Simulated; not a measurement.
**GaPHS (doublet): relaxing a cheap start**

Computed with an electronic-structure code, Gaussian basis. Level: UKS PBE0/def2-TZVP.

### 1 Starting geometry

4 atoms, charge 0, spin multiplicity 2.

Atoms are counted from 1 here; the program's logs count them from 0.

Bond lengths: Ga1–S2 2.544 Å, Ga1–H4 1.888 Å, S2–P3 1.951 Å. Angles: S2–Ga1–H4 83.6°, Ga1–S2–P3 136.1°.

The start was built by rule and, where that kept it together, relaxed with GFN2-xTB. Sticks and bond lists go by distance. No spin-orbit coupling is included. 

### 2 The run

Input file in.yaml:

```yaml
crystal:
  periodic: [false, false, false]
  atoms:
    - {symbol: Ga, position_ang: [-1.516058, -0.346740, -0.003248]}
    - {symbol: S, position_ang: [0.808748, 0.686853, 0.005218]}
    - {symbol: P, position_ang: [2.643318, 0.022171, 0.001618]}
    - {symbol: H, position_ang: [-2.085316, 1.453560, 0.008938]}
basis:
  gaussian: {orbitals: def2-TZVP}
magnetization: {spin_polarized: true, initial_magnetization: 1}
hamiltonian: {xc: pbe0}
relax: {f_tol: 0.004, max_steps: 80}
```

Command:

```console
$ dft run in.yaml --threads 1 --pin off --events-out ev --progress --plain --max-ram 2176MiB
```

**Question.** How long does this run take on 1 thread of Arm Neoverse V2, shared host, and how much memory does it need?

About 2.5 min, with a peak of 0.59 GiB.
